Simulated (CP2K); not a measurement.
# CH6BFSiTe (SMILES C[SiH](F)B[TeH]) at PM3

What is the energy difference between two shapes of CH6BFSiTe at PM3? 

The calculation is run with CP2K 2026.2.

### 1 The system as given

CH6BFSiTe: 11 atoms, total charge 0, spin state singlet. SMILES: `C[SiH](F)B[TeH]`. The shape comes from a force field and isn't a relaxed structure. This is one conformer, not always the lowest.

Bond lengths: C1–Si2 1.832 Å, Si2–F3 1.662 Å, Si2–B4 1.970 Å, B4–Te5 2.272 Å, C1–H6 1.078 Å, C1–H7 1.095 Å, C1–H8 1.167 Å, Si2–H9 1.513 Å, B4–H10 1.107 Å, Te5–H11 1.719 Å. Some angles: C1–Si2–F3 106.9°, C1–Si2–B4 113.5°, F3–Si2–B4 108.0°, Si2–B4–Te5 117.4°, C1–Si2–H9 110.1°, F3–Si2–H9 109.2°, B4–Si2–H9 109.1°, Si2–C1–H6 112.6°, Si2–C1–H7 110.6°, Si2–C1–H8 106.2°.

### 2 Energy and gradient at PM3

The input, cp2k_ase.py:

```python
import numpy as np
from ase import Atoms
from ase.calculators.cp2k import CP2K

atoms = Atoms(['C', 'Si', 'F', 'B', 'Te', 'H', 'H', 'H', 'H', 'H', 'H'],
              positions=[(-1.162100, -0.443900, 0.900900),
                         (0.559200, 0.182800, 0.854300),
                         (1.540000, -1.065000, 1.346100),
                         (1.141700, 0.742900, -0.942600),
                         (-0.377000, 0.597700, -2.626500),
                         (-1.329000, -1.248300, 0.203300),
                         (-1.451100, -0.703300, 1.925000),
                         (-1.840100, 0.442000, 0.557400),
                         (0.716400, 1.345900, 1.809500),
                         (2.165200, 1.124400, -1.120000),
                         (0.102200, -1.032200, -2.886600)])
atoms.set_cell([20.0, 18.6, 20.8])
atoms.center()
cp2k_input = """
&FORCE_EVAL
   METHOD QUICKSTEP
   &DFT
      ! Quickstep
      &QS
         METHOD PM3
         EPS_DEFAULT 1.0E-10
         &SE
            &COULOMB
               CUTOFF [angstrom] 50
               RC_RANGE [angstrom] 0
            &END COULOMB
            &EXCHANGE
               CUTOFF [angstrom] 50
               RC_RANGE [angstrom] 0
            &END EXCHANGE
         &END SE
      &END QS
      &POISSON
         PERIODIC NONE
         POISSON_SOLVER ANALYTIC
      &END POISSON
      &SCF
         SCF_GUESS ATOMIC
         EPS_SCF 1.0E-07
         MAX_SCF 100
         ADDED_MOS 2
         &DIAGONALIZATION
            ALGORITHM STANDARD
         &END DIAGONALIZATION
         &MIXING
            METHOD DIRECT_P_MIXING
            ALPHA 0.4
         &END MIXING
      &END SCF
      &PRINT
         &MOMENTS
            PERIODIC F
            REFERENCE COM
            MAX_MOMENT 1
         &END MOMENTS
         &MO ON
            ENERGIES T
            OCCUPATION_NUMBERS T
            NDIGITS 6
            &EACH
               QS_SCF 0
            &END EACH
            ADD_LAST NUMERIC
         &END MO
         &HIRSHFELD OFF
         &END HIRSHFELD
      &END PRINT
   &END DFT
   ! atoms, cell and kinds
   &SUBSYS
   &END SUBSYS
&END FORCE_EVAL
"""
calc = CP2K(command="cp2k.psmp -s", label="mol", inp=cp2k_input, basis_set=None, basis_set_file=None, potential_file=None, pseudo_potential=None, xc=None, cutoff=None, max_scf=None, charge=None, uks=False,
            force_eval_method=None, print_level="LOW", poisson_solver=None, stress_tensor=False)
atoms.calc = calc
print("E / eV:", round(atoms.get_potential_energy(), 6))
forces = atoms.get_forces()
print(np.array2string(forces, precision=5, suppress_small=True))
print("largest force / (eV/A): %.4f" % np.linalg.norm(forces, axis=1).max())
```

Launch:

```
$ OMP_NUM_THREADS=1 python cp2k_ase.py
```

The program printed:

```text
E / eV: -952.095563
[[-1.17591  2.19636 -0.41507]
 [ 1.87557 -1.2804   0.23751]
 [-1.02067  1.51822 -0.57708]
 [-2.86921 -1.11233  0.30831]
 [ 0.52584 -0.55829  0.47184]
 [-0.20946 -0.46208 -0.09586]
 [-0.11514 -0.16804 -0.23515]
 [ 0.83094 -1.56167  0.60025]
 [ 0.01035 -0.08292 -0.2088 ]
 [ 2.27023  0.82434 -0.28366]
 [-0.12254  0.68681  0.19771]]
largest force / (eV/A): 3.0927
```

mol.out:

```text
CP2K| version string:                                       CP2K version 2026.2
 CP2K| Input file name                                                   mol.inp

 GLOBAL| Basis set file name                                           BASIS_SET
 GLOBAL| Potential file name                                           POTENTIAL
 GLOBAL| Coordinate file name                                      __STD_INPUT__
 GLOBAL| Method name                                                        CP2K
 GLOBAL| Project name                                                        mol
 GLOBAL| Run type                                                   ENERGY_FORCE
 GLOBAL| FFT library                                                       FFTW3
 GLOBAL| Diagonalization library                                       ScaLAPACK
 GLOBAL| Global print level                                                  LOW
 GLOBAL| Total number of message passing processes                             1
 GLOBAL| Number of threads for this process                                    1
 GLOBAL| CPU model name                                 Intel(R) Xeon(R) 6975P-C

 GENERATE|  Preliminary Number of Bonds generated:                             0
 GENERATE|  Achieved consistency in connectivity generation.

 *** WARNING in qs_kind_types.F:2264 :: Information provided in the input ***
 *** file regarding BASIS for KIND <C> will be ignored!                   ***

 *** WARNING in qs_kind_types.F:2264 :: Information provided in the input ***
 *** file regarding BASIS for KIND <Si> will be ignored!                  ***

 *** WARNING in qs_kind_types.F:2264 :: Information provided in the input ***
 *** file regarding BASIS for KIND <F> will be ignored!                   ***

 *** WARNING in qs_kind_types.F:2264 :: Information provided in the input ***
 *** file regarding BASIS for KIND <B> will be ignored!                   ***

 *** WARNING in qs_kind_types.F:2264 :: Information provided in the input ***
[... 2 lines left out ...]
 *** WARNING in qs_kind_types.F:2264 :: Information provided in the input ***
[... 55 lines left out ...]
  Step     Update method      Time    Convergence         Total energy    Change
[... 43 lines left out ...]
  *** SCF run converged in    41 steps ***
[... 6 lines left out ...]
  Total energy [eV]:                                         -952.09556300861277
[... 2 lines left out ...]
  Heat of formation [kcal/mol]:                               -57.81921055095290
[... 13 lines left out ...]
 SE_DIPOLE| Dipole type                                             non-periodic
 SE_DIPOLE| Moment [a.u.]           0.29073327      -0.46303688      -0.35608972
 SE_DIPOLE| Moment [Debye]          0.73897019      -1.17692224      -0.90508971
 SE_DIPOLE| Derivative [a.u.]       0.00000000       0.00000000       0.00000000

 ENERGY| Total FORCE_EVAL ( QS ) energy [hartree]            -34.988869659387674

 -------------------------------------------------------------------------------
 -                                                                             -
 -                                T I M I N G                                  -
 -                                                                             -
 -------------------------------------------------------------------------------
 SUBROUTINE                       CALLS  ASD         SELF TIME        TOTAL TIME
                                MAXIMUM       AVERAGE  MAXIMUM  AVERAGE  MAXIMUM
 CP2K                                 1  1.0    0.050    0.050    0.116    0.116
 qs_forces                            1  2.0    0.000    0.000    0.056    0.056
 qs_energies                          1  3.0    0.000    0.000    0.053    0.053
 scf_env_do_scf                       1  4.0    0.000    0.000    0.051    0.051
 scf_env_do_scf_inner_loop           41  5.0    0.002    0.002    0.051    0.051
 qs_scf_new_mos                      41  6.0    0.000    0.000    0.038    0.038
 calculate_dm_sparse                 41  7.0    0.000    0.000    0.021    0.021
 cp_dbcsr_plus_fm_fm_t               41  8.0    0.000    0.000    0.020    0.020
 dbcsr_multiply_generic              41  9.0    0.001    0.001    0.015    0.015
 rebuild_ks_matrix                   42  6.9    0.000    0.000    0.010    0.010
 build_se_fock_matrix                42  7.9    0.000    0.000    0.010    0.010
 qs_ks_update_qs_env                 41  6.0    0.000    0.000    0.010    0.010
 make_m2s                            82 10.0    0.001    0.001    0.008    0.008
 build_fock_matrix_coulomb           42  8.9    0.002    0.002    0.007    0.007
 eigensolver_simple                  41  7.0    0.001    0.001    0.007    0.007
 -------------------------------------------------------------------------------

 -------------------------------------------------------------------------------
```

Wall time 1.4 s (1 thread of Intel Xeon 6975P-C (Granite Rapids), shared host); peak memory 0.18 GiB.

### 3 The distorted shape

The input, run.py:

```python
import numpy as np
from ase import Atoms
from ase.calculators.cp2k import CP2K

atoms = Atoms(['C', 'Si', 'F', 'B', 'Te', 'H', 'H', 'H', 'H', 'H', 'H'],
              positions=[(-1.217929, -0.432941, 0.882865),
                         (0.549071, 0.222744, 0.768211),
                         (1.447192, -0.995397, 1.283690),
                         (1.120951, 0.705195, -0.938646),
                         (-0.376482, 0.605498, -2.668895),
                         (-1.415718, -1.210408, 0.209889),
                         (-1.551593, -0.724435, 1.892302),
                         (-1.849246, 0.469442, 0.568260),
                         (0.726167, 1.388002, 1.835658),
                         (2.142576, 1.104822, -1.057436),
                         (0.072760, -1.018330, -2.890114)])
atoms.set_cell([20.0, 18.6, 20.8])
atoms.center()
template = """
&FORCE_EVAL
    METHOD QUICKSTEP
    &DFT
        &QS
            METHOD PM3
            EPS_DEFAULT 1.0E-10
            &SE
                &COULOMB
                    CUTOFF [angstrom] 50
                    RC_RANGE [angstrom] 0
                &END COULOMB
                &EXCHANGE
                    CUTOFF [angstrom] 50
                    RC_RANGE [angstrom] 0
                &END EXCHANGE
            &END SE
        &END QS
        &POISSON
            PERIODIC NONE
            POISSON_SOLVER ANALYTIC
        &END POISSON
        &SCF
            SCF_GUESS ATOMIC
            EPS_SCF 1.0E-07
            MAX_SCF 100
            ADDED_MOS 2
            &DIAGONALIZATION
                ALGORITHM STANDARD
            &END DIAGONALIZATION
            &MIXING
                METHOD DIRECT_P_MIXING
                ALPHA 0.4
            &END MIXING
        &END SCF
        &PRINT
            &MOMENTS
                PERIODIC F
                REFERENCE COM
                MAX_MOMENT 1
            &END MOMENTS
            &MO ON
                ENERGIES T
                OCCUPATION_NUMBERS T
                NDIGITS 6
                &EACH
                    QS_SCF 0
                &END EACH
                ADD_LAST NUMERIC
            &END MO
            &HIRSHFELD OFF
            &END HIRSHFELD
        &END PRINT
    &END DFT
    &SUBSYS
    &END SUBSYS
&END FORCE_EVAL
"""
calc = CP2K(command="cp2k.psmp -s", label="run", inp=template, basis_set=None, basis_set_file=None, potential_file=None, pseudo_potential=None, xc=None, cutoff=None, max_scf=None, charge=None, uks=False,
            force_eval_method=None, print_level="LOW", poisson_solver=None, stress_tensor=False)
atoms.calc = calc
print("E / eV:", round(atoms.get_potential_energy(), 6))
forces = atoms.get_forces()
print(np.array2string(forces, precision=5, suppress_small=True))
print("largest force / (eV/A): %.4f" % np.linalg.norm(forces, axis=1).max())
```

Launch:

```
$ OMP_NUM_THREADS=1 python run.py
```

The program printed:

```text
E / eV: -952.061804
[[-0.55144  2.90749  0.4641 ]
 [-0.14304  0.01236  1.6383 ]
 [ 0.36127 -0.10753  0.00719]
 [-2.91591 -0.75986 -0.6894 ]
 [ 0.56772 -0.29919  0.65078]
 [-0.28437 -1.27548 -1.00135]
 [ 0.32268  0.098   -0.30539]
 [ 0.40327 -1.21522  0.41346]
 [-0.16839 -0.67153 -1.01847]
 [ 2.45616  0.91007 -0.29057]
 [-0.04797  0.40088  0.13136]]
largest force / (eV/A): 3.0911
```

run.out:

```text
CP2K| version string:                                       CP2K version 2026.2
 CP2K| Input file name                                                   run.inp

 GLOBAL| Basis set file name                                           BASIS_SET
 GLOBAL| Potential file name                                           POTENTIAL
 GLOBAL| Coordinate file name                                      __STD_INPUT__
 GLOBAL| Method name                                                        CP2K
 GLOBAL| Project name                                                        run
 GLOBAL| Run type                                                   ENERGY_FORCE
 GLOBAL| FFT library                                                       FFTW3
 GLOBAL| Diagonalization library                                       ScaLAPACK
 GLOBAL| Global print level                                                  LOW
 GLOBAL| Total number of message passing processes                             1
 GLOBAL| Number of threads for this process                                    1
 GLOBAL| CPU model name                                 Intel(R) Xeon(R) 6975P-C

 GENERATE|  Preliminary Number of Bonds generated:                             0
 GENERATE|  Achieved consistency in connectivity generation.

 *** WARNING in qs_kind_types.F:2264 :: Information provided in the input ***
 *** file regarding BASIS for KIND <C> will be ignored!                   ***

 *** WARNING in qs_kind_types.F:2264 :: Information provided in the input ***
 *** file regarding BASIS for KIND <Si> will be ignored!                  ***

 *** WARNING in qs_kind_types.F:2264 :: Information provided in the input ***
 *** file regarding BASIS for KIND <F> will be ignored!                   ***

 *** WARNING in qs_kind_types.F:2264 :: Information provided in the input ***
 *** file regarding BASIS for KIND <B> will be ignored!                   ***

 *** WARNING in qs_kind_types.F:2264 :: Information provided in the input ***
[... 2 lines left out ...]
 *** WARNING in qs_kind_types.F:2264 :: Information provided in the input ***
[... 55 lines left out ...]
  Step     Update method      Time    Convergence         Total energy    Change
[... 43 lines left out ...]
  *** SCF run converged in    41 steps ***
[... 6 lines left out ...]
  Total energy [eV]:                                         -952.06180410067861
[... 2 lines left out ...]
  Heat of formation [kcal/mol]:                               -57.04071157810305
[... 13 lines left out ...]
 SE_DIPOLE| Dipole type                                             non-periodic
 SE_DIPOLE| Moment [a.u.]           0.18405453      -0.43985890      -0.26879687
 SE_DIPOLE| Moment [Debye]          0.46781990      -1.11800970      -0.68321344
 SE_DIPOLE| Derivative [a.u.]       0.00000000       0.00000000       0.00000000

 ENERGY| Total FORCE_EVAL ( QS ) energy [hartree]            -34.987629042294714

 -------------------------------------------------------------------------------
 -                                                                             -
 -                                T I M I N G                                  -
 -                                                                             -
 -------------------------------------------------------------------------------
 SUBROUTINE                       CALLS  ASD         SELF TIME        TOTAL TIME
                                MAXIMUM       AVERAGE  MAXIMUM  AVERAGE  MAXIMUM
 CP2K                                 1  1.0    0.046    0.046    0.115    0.115
 qs_forces                            1  2.0    0.000    0.000    0.058    0.058
 qs_energies                          1  3.0    0.000    0.000    0.055    0.055
 scf_env_do_scf                       1  4.0    0.000    0.000    0.053    0.053
 scf_env_do_scf_inner_loop           41  5.0    0.002    0.002    0.053    0.053
 qs_scf_new_mos                      41  6.0    0.000    0.000    0.039    0.039
 calculate_dm_sparse                 41  7.0    0.000    0.000    0.021    0.021
 cp_dbcsr_plus_fm_fm_t               41  8.0    0.000    0.000    0.021    0.021
 dbcsr_multiply_generic              41  9.0    0.001    0.001    0.016    0.016
 rebuild_ks_matrix                   42  6.9    0.000    0.000    0.010    0.010
 build_se_fock_matrix                42  7.9    0.000    0.000    0.010    0.010
 qs_ks_update_qs_env                 41  6.0    0.000    0.000    0.010    0.010
 make_m2s                            82 10.0    0.001    0.001    0.009    0.009
 build_fock_matrix_coulomb           42  8.9    0.002    0.002    0.007    0.007
 eigensolver_simple                  41  7.0    0.001    0.001    0.007    0.007
 -------------------------------------------------------------------------------

 -------------------------------------------------------------------------------
```

It took 1.4 s on 1 thread of Intel Xeon 6975P-C (Granite Rapids), shared host; peak memory 0.18 GiB.

### 4 Outcome

Level: PM3.

```
                              quantity           value
             first shape: total energy    -34.98887 Eh
            first shape: dipole moment          1.66 D
              first shape: HOMO energy        -8.82 eV
              first shape: LUMO energy        -1.27 eV
            first shape: HOMO–LUMO gap         7.55 eV
        first shape: heat of formation  -57.8 kcal/mol
         distorted shape: total energy    -34.98763 Eh
        distorted shape: dipole moment          1.39 D
          distorted shape: HOMO energy        -8.83 eV
          distorted shape: LUMO energy        -1.36 eV
        distorted shape: HOMO–LUMO gap         7.48 eV
    distorted shape: heat of formation  -57.0 kcal/mol
energy change with the atoms displaced        0.034 eV
```

What this shows: With the atoms displaced the energy rises by 0.03 eV (3.3 kJ/mol). The first shape isn't relaxed at this level, so the change isn't measured from a minimum.
